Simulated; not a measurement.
**C on a two-dimensional sheet of PtS₂ of the 1T type: a line through an energy map**

How does the energy of C on a two-dimensional sheet of PtS₂ of the 1T type (3 atoms of substrate and one adsorbate in a 1 × 1 cell) vary with height of C4 above the plane of S2, at position of C4 along the long diagonal of the hexagonal surface cell, from above S2 = 4.09 Å?

Computed with an electronic-structure code (DFT PBE+D3(BJ), scalar-relativistic, plane waves, PAW, unless a step's input says otherwise).

23 further runs of the same task are left out: 23 set aside as unsound or not needed. Runs told in other sessions of the task aren't counted.

## 1. The structure to begin with

Symmetry: P3m1, No. 156, trigonal system. The conventional cell has a = 3.541 Å, b = 3.541 Å, c = 19.484 Å, α = 90.00°, β = 90.00°, γ = 120.00°. Pt (site symmetry 3m) is surrounded by 1 C at 1.51 Å and 6 S at 2.39 Å. S (site symmetry 3m) is surrounded by 3 C at 2.06 Å and 3 Pt at 2.39 Å. Around S (site symmetry 3m) lie 3 Pt at 2.39 Å. C (site symmetry 3m) has 1 Pt at 1.51 Å in its first shell of neighbours.

Coordinates:

```cif
data_structure
_symmetry_space_group_name_H-M 'P3m1'
_symmetry_Int_Tables_number 156
_cell_length_a 3.5413
_cell_length_b 3.5413
_cell_length_c 19.4839
_cell_angle_alpha 90.000
_cell_angle_beta 90.000
_cell_angle_gamma 120.000
_cell_volume 211.61
loop_
_atom_site_label
_atom_site_type_symbol
_atom_site_symmetry_multiplicity
_atom_site_Wyckoff_symbol
_atom_site_fract_x
_atom_site_fract_y
_atom_site_fract_z
_atom_site_occupancy
Pt1 Pt 1 a 0.00000 0.00000 0.26904 1
S1 S 1 b 0.33333 0.66667 0.33278 1
S2 S 1 c 0.66667 0.33333 0.20530 1
C1 C 1 a 0.00000 0.00000 0.34664 1
```

This is the geometry of the first run shown, built on a cell relaxed beforehand with the same method.

## 2. The scan

Atoms count from 1 in the order of the input.

C is moved along a line over the surface and along the normal, above a rigid substrate.

The axes are (1) position of C4 along the long diagonal of the hexagonal surface cell, from above S2: 9 values from 0.00 to 5.45 Å, periodic; (2) height of C4 above the plane of S2: 8 values from −0.30 to 3.57 Å.

Nothing else is relaxed. Points are written as (first, second).

## 3. The run at (4.09 Å, 0.27 Å)

A dipole layer in the vacuum cancels the field that periodic copies would set up if the slab's two faces differ.

Input file input.yaml:

```yaml
crystal:
  lattice:
    - [3.5413046828, 0.0, 0.0]
    - [-1.7706523414, 3.0668598179, 0.0]
    - [0.0, 0.0, 19.4838786624]
  atoms:
    - { symbol: Pt, position: [0.0, 0.0, 0.2690398263] }
    - { symbol: S, position: [0.3333333333, 0.6666666667, 0.3327817205] }
    - { symbol: S, position: [0.6666666667, 0.3333333333, 0.2052979322] }
    - { symbol: C, position: [1.0, 0.0, 0.3466393309], spin: 2.0 }
basis:
  ecutwfc: 420
kpoints:
  mp_grid: { grid: [9, 9, 1] }
hamiltonian:
  xc: pbe
  pseudopotentials: { kind: paw, paw: { folder: soft_1 } }
  dispersion: d3bj
scf:
  occupations: { method: gaussian, width: 0.05 }
output:
  forces: true
  eigenvalues: true
  populations: true
  write_density: true
  write_potential: true
  elf: true
  volumetric_format: npy
magnetization:
  spin_polarized: true
efield:
  axis: 3
  dipole_correction: true
  ramp_width: 0.04
```

Started as:

```bash
$ dft run input.yaml --threads 1 --pin off --max-ram 3072MiB --backend cpu --events-out ev --progress --plain --runs-dir out
```

Output (excerpt; [...] marks lines left out):

```text
Warning: RAYON_NUM_THREADS=1 ignored (pool sized by the plan → 1); use --threads N
[...]
Pseudopotentials: kind: paw
Pseudopotential: Pt, paw, valence charge 18, recommended cutoff 420 eV (normal), <dir>
Pseudopotential: S, paw, valence charge 6, recommended cutoff 420 eV (normal), <dir>
Pseudopotential: C, paw, valence charge 4, recommended cutoff 420 eV (normal), <dir>
Functional definition: PBE
[...]
Crystal: 4 atoms, lattice volume = 211.608 Å³
Basis set: ecut = 420 eV, 4091 PW (Γ), exchange–correlation on 48×48×270 points (8 copies of the dense FFT grid, shifted against one another)
Bands: 22, of which v1, the nominal top of the filled ones, is band 17 counted from 1 (16 counted from 0)
Symmetry: 6 space group operations
k-points: 12 of 81 (time reversal used)
[...]
Starting moments: Σ|m| = 2 μB on 1 of 4 sites
[...]
SCF iter   1: F=—  HF=-14569.251036 eV  |F-HF|=—  |Δ(HF+E_count)|=         —  Δρ=3.83e-2 (↑2.90e-2 ↓3.83e-2)  dr2=7.20e0  dr2_m=1.03e0  M=0.310 μB ∫|m|=0.322 μB  β_m=0.35  ethr=3.10e-3  p=0.000 e·Å  D=3.76e-6 V/Å  ΔV_dip=-0.00 eV  dr2_dipole=3.37e-2  V_vac-E_F(+/−)=4.18/4.18 eV  [...]
spin=Collinear: LDOS preconditioning applied to the charge; magnetization (m = ρ↑ − ρ↓) channel mixes plain (no charge-response kernel on spin).
[...]
density mixer auto → broyden: gapped, with few screened modes (density of states about μ 1.05 of a free-electron gas's, 12 screened modes)
[...]
WARN: The output density's exchange-correlation potential varies sharply where the density is thin. Do not read a vacuum level from v_tot or v_xc, or from such a field of the output density. On a cell that repeats whose density bears no net charge and no dipole along the vacuum's axis use [...]
this state was not tested for a lower state beside it, because the mixer in use, unlike msr1, does not test its closes by its own steps (another_mixer; see scf.mixing.algorithm and scf.lower_state_search)
SCF converged after 27 iterations
Magnetization: 0.0840 μB (17.0420 up, 16.9580 down)
Absolute magnetization: 0.0840 μB (∫|ρ↑−ρ↓|, with the PAW one-centre terms)
Spin contamination: 0.0000 ħ² per cell (⟨S²⟩ above its minimum at these occupations)
Per-site moments (μB) at R_I (Å): [(0.0083093882306503, 0.6236749744041095), (0.01639175705667361, 0.8507085837624261), (0.013406334076675722, 0.9867887144809045), (0.007237196432243824, 0.6236749744041095)]
Free energy (F): -14571.424240 eV
[...]
E sigma→0 (E₀):  -14571.420493 eV
Entropy (-TS):   -0.007495 eV (-1.874 meV/atom)
Fermi energy:    -0.000956 eV
Dipole field:    D = 0.009261 V/Å  (p = 0.010830 e·Å, saw-weighted, corrected)
Work function:   Φ+ = 4.8296 eV   Φ− = 5.0100 eV
Levels:          The Fermi level and band energies are counted from a zero that moves with the ramp; work functions are not
[...]
--- Forces (eV/Å), atoms counted from 1 ---
  atom   1  Pt     0.00000000     0.00000000   -24.37166703
  atom   2  S     -0.00000000     0.00000000     3.79671470
  atom   3  S      0.00000000     0.00000000    -2.14725452
  atom   4  C     -0.00000000    -0.00000000    22.72220622
[...]
--- Band table (eV; the first three rows and the last of 24) ---
[... band rows left out ...]
[...]
--- Löwdin populations: 4 sites ---
  site symbol       q [e]    m [muB]
     0     Pt     17.0603     0.0136
     1      S      5.6715     0.0283
     2      S      6.4231     0.0203
     3      C      4.4371     0.0179
  spilling = 0.011997 (of n_electrons = 34.000000)
```

It took 36 s on 1 thread of Intel Xeon Platinum 8259CL at 2.50GHz (Skylake/Cascade Lake), shared host; peak memory 0.48 GiB.

Read from this run: work function 4.83 eV (top face), 5.01 eV (bottom face); dipole along +c 0.011 e·Å per cell.

Per atom:

```csv
atom,Löwdin electrons
Pt1,17.06
S2,5.67
S3,6.42
C4,4.44
```

The Löwdin counts miss 0.41 of the 34 electrons, which the atomic orbitals do not span, so they are no charges.

Density in a lattice plane of the grid's cell (edges 3.54 and 19.48 Å, at 0.000 of the third edge), which holds Pt and C.

Values in e/Å³, 12 rows by 6 columns:
```
0.00 0.00 0.00 0.00 0.00 0.00
0.00 0.00 0.00 0.00 0.00 0.00
0.00 0.00 0.00 0.00 0.00 0.00
0.00 0.00 0.00 0.00 0.00 0.00
0.00 0.00 0.00 0.00 0.00 0.00
0.00 0.00 0.00 0.00 0.00 0.00
0.08 0.05 0.02 0.02 0.02 0.05
2.19 1.09 0.38 0.40 0.38 1.09
8.91 3.56 0.40 0.24 0.40 3.56
0.03 0.05 0.12 0.18 0.12 0.05
0.00 0.00 0.00 0.00 0.00 0.00
0.00 0.00 0.00 0.00 0.00 0.00
```
Columns run along the first of these edges and rows up along the second, over one cell in 6 and 12 even steps from the bottom left corner. Atoms in the plane (fractional): Pt at (0.00, 0.27), C at (0.00, 0.35).

ELF in the same plane.

Values, 12 rows by 6 columns:
```
0.00 0.00 0.00 0.00 0.00 0.00
0.00 0.00 0.00 0.00 0.00 0.00
0.00 0.00 0.00 0.00 0.00 0.00
0.00 0.00 0.00 0.00 0.00 0.00
0.00 0.00 0.00 0.00 0.00 0.00
0.00 0.00 0.00 0.00 0.00 0.00
0.81 0.48 0.06 0.05 0.06 0.48
0.32 0.63 0.35 0.59 0.35 0.63
0.58 0.52 0.26 0.26 0.26 0.52
0.04 0.11 0.53 0.71 0.53 0.11
0.00 0.00 0.01 0.03 0.01 0.00
0.00 0.00 0.00 0.00 0.00 0.00
```
Columns run along the first of these edges and rows up along the second, over one cell in 6 and 12 even steps from the bottom left corner. Atoms in the plane (fractional): Pt at (0.00, 0.27), C at (0.00, 0.35).

Both are smooth fields of the valence electrons: close to the nuclei they are not physical.

Maxima of ELF outside the ion cores: 0.96 beside C, off the lines to its neighbours, 0.8 Å from C; 0.93 beside S, off the lines to its neighbours, 0.8 Å from S; 0.85 on the S–Pt line, 0.8 Å from S.

## 4. Point (4.09 Å, 0.84 Å)

input.yaml: that of step 3 with these lines changed.

```diff
@@ -9,3 +9,3 @@
     - { symbol: S, position: [0.6666666667, 0.3333333333, 0.2052979322] }
-    - { symbol: C, position: [1.0, 0.0, 0.3466393309], spin: 2.0 }
+    - { symbol: C, position: [1.0, 0.0, 0.3758942862], spin: 2.0 }
 basis:
@@ -24,6 +24,2 @@
   populations: true
-  write_density: true
-  write_potential: true
-  elf: true
-  volumetric_format: npy
 magnetization:
```

Started as:

```bash
$ dft run input.yaml --threads 1 --pin off --max-ram 3072MiB --backend cpu --events-out ev --progress --plain --runs-dir out
```

Output (excerpt; [...] marks lines left out):

```text
Warning: RAYON_NUM_THREADS=1 ignored (pool sized by the plan → 1); use --threads N
[...]
Pseudopotentials: kind: paw
Pseudopotential: Pt, paw, valence charge 18, recommended cutoff 420 eV (normal), <dir>
Pseudopotential: S, paw, valence charge 6, recommended cutoff 420 eV (normal), <dir>
Pseudopotential: C, paw, valence charge 4, recommended cutoff 420 eV (normal), <dir>
Functional definition: PBE
[...]
Crystal: 4 atoms, lattice volume = 211.608 Å³
Basis set: ecut = 420 eV, 4091 PW (Γ), exchange–correlation on 48×48×270 points (8 copies of the dense FFT grid, shifted against one another)
Bands: 22, of which v1, the nominal top of the filled ones, is band 17 counted from 1 (16 counted from 0)
Symmetry: 6 space group operations
k-points: 12 of 81 (time reversal used)
[...]
Starting moments: Σ|m| = 2 μB on 1 of 4 sites
[...]
WARN: the starting moments were not kept: the SCF closed with an absolute magnetisation of 3.4e-6 μB, where they sum to 2 μB in size (1 site). That is at most 0.1 of that sum. Measured as dr2_m measures the in/out step, that magnetisation stands 2.4e-12 eV from none, at or under the [...]
Per-site moments (μB) at R_I (Å): [(1.644868721712571e-7, 0.8587999741315028), (-7.729331305125793e-8, 0.9117910690462709), (4.613353763169854e-7, 0.9867887144809045), (1.515969898136398e-6, 0.8587999741315028)]
Free energy (F): -14575.586774 eV
[...]
E sigma→0 (E₀):  -14575.584846 eV
Entropy (-TS):   -0.003857 eV (-0.964 meV/atom)
Fermi energy:    -0.342539 eV
Dipole field:    D = -0.014397 V/Å  (p = -0.016836 e·Å, saw-weighted, corrected)
Work function:   Φ+ = 5.4091 eV   Φ− = 5.1286 eV
Levels:          The Fermi level and band energies are counted from a zero that moves with the ramp; work functions are not
[...]
--- Forces (eV/Å), atoms counted from 1 ---
  atom   1  Pt     0.00000000    -0.00000000    -1.74122058
  atom   2  S     -0.00000000     0.00000000     2.41695283
  atom   3  S      0.00000000     0.00000000    -0.95536128
  atom   4  C      0.00000000     0.00000000     0.27962163
[...]
--- Band table (eV; the first three rows and the last of 24) ---
[... band rows left out ...]
[...]
--- Löwdin populations: 4 sites ---
  site symbol       q [e]    m [muB]
     0     Pt     17.2844     0.0000
     1      S      5.6346    -0.0000
     2      S      6.3269     0.0000
     3      C      4.4053     0.0000
  spilling = 0.010260 (of n_electrons = 34.000000)
```

Wall time 17 s (1 thread of Intel Xeon Platinum 8259CL at 2.50GHz (Skylake/Cascade Lake), shared host); peak memory 0.5 GiB.

From the log: work function 5.41 eV (top face), 5.13 eV (bottom face); dipole along +c -0.017 e·Å per cell.

## 5. The run at (4.09 Å, 2.37 Å)

input.yaml: that of step 4 with these lines changed.

```diff
@@ -9,3 +9,3 @@
     - { symbol: S, position: [0.6666666667, 0.3333333333, 0.2052979322] }
-    - { symbol: C, position: [1.0, 0.0, 0.3758942862], spin: 2.0 }
+    - { symbol: C, position: [1.0, 0.0, 0.4544207453], spin: 2.0 }
 basis:
```

Started as:

```bash
$ dft run input.yaml --threads 1 --pin off --max-ram 3072MiB --backend cpu --events-out ev --progress --plain --runs-dir out
```

Output (excerpt; [...] marks lines left out):

```text
Warning: RAYON_NUM_THREADS=1 ignored (pool sized by the plan → 1); use --threads N
[...]
Pseudopotentials: kind: paw
Pseudopotential: Pt, paw, valence charge 18, recommended cutoff 420 eV (normal), <dir>
Pseudopotential: S, paw, valence charge 6, recommended cutoff 420 eV (normal), <dir>
Pseudopotential: C, paw, valence charge 4, recommended cutoff 420 eV (normal), <dir>
Functional definition: PBE
[...]
Crystal: 4 atoms, lattice volume = 211.608 Å³
Basis set: ecut = 420 eV, 4091 PW (Γ), exchange–correlation on 48×48×270 points (8 copies of the dense FFT grid, shifted against one another)
Bands: 22, of which v1, the nominal top of the filled ones, is band 17 counted from 1 (16 counted from 0)
Symmetry: 6 space group operations
k-points: 12 of 81 (time reversal used)
[...]
Starting moments: Σ|m| = 2 μB on 1 of 4 sites
[...]
Free energy (F): -14574.502228 eV
[...]
E sigma→0 (E₀):  -14574.500598 eV
Entropy (-TS):   -0.003260 eV (-0.815 meV/atom)
Fermi energy:    -0.928282 eV
Dipole field:    D = -0.035835 V/Å  (p = -0.041906 e·Å, saw-weighted, corrected)
Work function:   Φ+ = 6.1855 eV   Φ− = 5.4873 eV
Levels:          The Fermi level and band energies are counted from a zero that moves with the ramp; work functions are not
[...]
--- Forces (eV/Å), atoms counted from 1 ---
  atom   1  Pt    -0.00000000     0.00000000     0.01546712
  atom   2  S     -0.00000000     0.00000000     0.18798637
  atom   3  S      0.00000000     0.00000000    -0.03372324
  atom   4  C      0.00000000     0.00000000    -0.16977711
[...]
--- Band table (eV; the first three rows and the last of 24) ---
[... band rows left out ...]
[...]
--- Löwdin populations: 4 sites ---
  site symbol       q [e]    m [muB]
     0     Pt     17.3255     0.0548
     1      S      6.1412    -0.0253
     2      S      6.2288     0.0608
     3      C      4.0710     1.9006
  spilling = 0.006865 (of n_electrons = 34.000000)
```

It took 16 s on 1 thread of Intel Xeon Platinum 8259CL at 2.50GHz (Skylake/Cascade Lake), shared host; peak memory 0.48 GiB.

From the log: work function 6.19 eV (top face), 5.49 eV (bottom face); dipole along +c -0.042 e·Å per cell.

## 6. Grid point (4.09 Å, 2.87 Å)

input.yaml: that of step 5 with these lines changed.

```diff
@@ -9,3 +9,3 @@
     - { symbol: S, position: [0.6666666667, 0.3333333333, 0.2052979322] }
-    - { symbol: C, position: [1.0, 0.0, 0.4544207453], spin: 2.0 }
+    - { symbol: C, position: [1.0, 0.0, 0.4800829868], spin: 2.0 }
 basis:
```

Started as:

```bash
$ dft run input.yaml --threads 1 --pin off --max-ram 3072MiB --backend cpu --events-out ev --progress --plain --runs-dir out
```

Output (excerpt; [...] marks lines left out):

```text
Warning: RAYON_NUM_THREADS=1 ignored (pool sized by the plan → 1); use --threads N
[...]
Pseudopotentials: kind: paw
Pseudopotential: Pt, paw, valence charge 18, recommended cutoff 420 eV (normal), <dir>
Pseudopotential: S, paw, valence charge 6, recommended cutoff 420 eV (normal), <dir>
Pseudopotential: C, paw, valence charge 4, recommended cutoff 420 eV (normal), <dir>
Functional definition: PBE
[...]
Crystal: 4 atoms, lattice volume = 211.608 Å³
Basis set: ecut = 420 eV, 4091 PW (Γ), exchange–correlation on 48×48×270 points (8 copies of the dense FFT grid, shifted against one another)
Bands: 22, of which v1, the nominal top of the filled ones, is band 17 counted from 1 (16 counted from 0)
Symmetry: 6 space group operations
k-points: 12 of 81 (time reversal used)
[...]
Starting moments: Σ|m| = 2 μB on 1 of 4 sites
[...]
Free energy (F): -14574.421629 eV
[...]
E sigma→0 (E₀):  -14574.420637 eV
Entropy (-TS):   -0.001984 eV (-0.496 meV/atom)
Fermi energy:    -1.098612 eV
Dipole field:    D = -0.027882 V/Å  (p = -0.032605 e·Å, saw-weighted, corrected)
Work function:   Φ+ = 6.2739 eV   Φ− = 5.7307 eV
Levels:          The Fermi level and band energies are counted from a zero that moves with the ramp; work functions are not
[...]
--- Forces (eV/Å), atoms counted from 1 ---
  atom   1  Pt    -0.00000000     0.00000000     0.08173098
  atom   2  S     -0.00000000     0.00000000     0.08188481
  atom   3  S      0.00000000     0.00000000    -0.02013994
  atom   4  C      0.00000000     0.00000000    -0.14342870
[...]
--- Band table (eV; the first three rows and the last of 24) ---
[... band rows left out ...]
[...]
--- Löwdin populations: 4 sites ---
  site symbol       q [e]    m [muB]
     0     Pt     17.3173     0.0183
     1      S      6.1875    -0.0101
     2      S      6.2299     0.0248
     3      C      4.0344     1.9628
  spilling = 0.006792 (of n_electrons = 34.000000)
```

Wall time 16 s (1 thread of Intel Xeon Platinum 8259CL at 2.50GHz (Skylake/Cascade Lake), shared host); peak memory 0.49 GiB.

This gives work function 6.27 eV (top face), 5.73 eV (bottom face); dipole along +c -0.033 e·Å per cell.

## 7. Grid point (4.09 Å, 3.57 Å)

input.yaml: that of step 6 with these lines changed.

```diff
@@ -9,3 +9,3 @@
     - { symbol: S, position: [0.6666666667, 0.3333333333, 0.2052979322] }
-    - { symbol: C, position: [1.0, 0.0, 0.4800829868], spin: 2.0 }
+    - { symbol: C, position: [1.0, 0.0, 0.5160101249], spin: 2.0 }
 basis:
```

Started as:

```bash
$ dft run input.yaml --threads 1 --pin off --max-ram 3072MiB --backend cpu --events-out ev --progress --plain --runs-dir out
```

Output (excerpt; [...] marks lines left out):

```text
Warning: RAYON_NUM_THREADS=1 ignored (pool sized by the plan → 1); use --threads N
[...]
Pseudopotentials: kind: paw
Pseudopotential: Pt, paw, valence charge 18, recommended cutoff 420 eV (normal), <dir>
Pseudopotential: S, paw, valence charge 6, recommended cutoff 420 eV (normal), <dir>
Pseudopotential: C, paw, valence charge 4, recommended cutoff 420 eV (normal), <dir>
Functional definition: PBE
[...]
Crystal: 4 atoms, lattice volume = 211.608 Å³
Basis set: ecut = 420 eV, 4091 PW (Γ), exchange–correlation on 48×48×270 points (8 copies of the dense FFT grid, shifted against one another)
Bands: 22, of which v1, the nominal top of the filled ones, is band 17 counted from 1 (16 counted from 0)
Symmetry: 6 space group operations
k-points: 12 of 81 (time reversal used)
[...]
Starting moments: Σ|m| = 2 μB on 1 of 4 sites
[...]
Free energy (F): -14574.342529 eV
[...]
E sigma→0 (E₀):  -14574.342161 eV
Entropy (-TS):   -0.000736 eV (-0.184 meV/atom)
Fermi energy:    -1.336044 eV
Dipole field:    D = -0.013679 V/Å  (p = -0.015996 e·Å, saw-weighted, corrected)
Work function:   Φ+ = 6.3569 eV   Φ− = 6.0904 eV
Levels:          The Fermi level and band energies are counted from a zero that moves with the ramp; work functions are not
[...]
--- Forces (eV/Å), atoms counted from 1 ---
  atom   1  Pt    -0.00000000     0.00000000     0.04517335
  atom   2  S     -0.00000000     0.00000000     0.04447876
  atom   3  S      0.00000000     0.00000000    -0.00546508
  atom   4  C      0.00000000    -0.00000000    -0.08421223
[...]
--- Band table (eV; the first three rows and the last of 24) ---
[... band rows left out ...]
[...]
--- Löwdin populations: 4 sites ---
  site symbol       q [e]    m [muB]
     0     Pt     17.3140     0.0035
     1      S      6.2163    -0.0022
     2      S      6.2295     0.0064
     3      C      4.0090     1.9899
  spilling = 0.006800 (of n_electrons = 34.000000)
```

Wall time 16 s (1 thread of Intel Xeon Platinum 8259CL at 2.50GHz (Skylake/Cascade Lake), shared host); peak memory 0.48 GiB.

This gives work function 6.36 eV (top face), 6.09 eV (bottom face); dipole along +c -0.016 e·Å per cell.

## 8. What came out

| height of C4 above the plane of S2 (Å) | step | energy (eV) | slope (eV per Å) | magnetic moment (μB per cell) | work function of the top face (eV) | dipole moment (e·Å) |
| --- | --- | --- | --- | --- | --- | --- |
| 0.27 | 3 | 4.16 | −22.7 | 0.08 | 4.83 | 0.011 |
| 0.84 | 4 | 0.00 | −0.3 | 0.00 | 5.41 | −0.017 |
| 1.40 | – | 0.48 | 1.6 | 0.00 | 5.44 | −0.018 |
| 1.97 | – | 1.00 | 0.3 | 2.00 | 6.01 | −0.038 |
| 2.37 | 5 | 1.08 | 0.2 | 2.00 | 6.19 | −0.042 |
| 2.87 | 6 | 1.17 | 0.1 | 2.00 | 6.27 | −0.033 |
| 3.57 | 7 | 1.24 | 0.1 | 2.00 | 6.36 | −0.016 |

Energies count from the lowest point of the line. Rows without a step come from runs not printed here or follow by symmetry. Slopes come from the forces (and the stress, where the cell changes), not from differences of energies.

In words: Of the points computed the energy is lowest at 0.84 Å. The highest point computed, at 0.27 Å, lies 4.16 eV above the lowest. This is one cut through a surface in two coordinates; the map's lowest point lies off it. Between some neighbouring points the energy changes steeply, from close contacts of the rigid frames or a change of state; the map doesn't tell which. The host is rigid and the atom is kept to this plane, so wells and barriers of the map are not those of diffusion. Spin-orbit coupling is left out for Pt. Where forces pass 15 eV/Å atoms stand far too close, the PAW spheres overlap strongly and those numbers are rough.
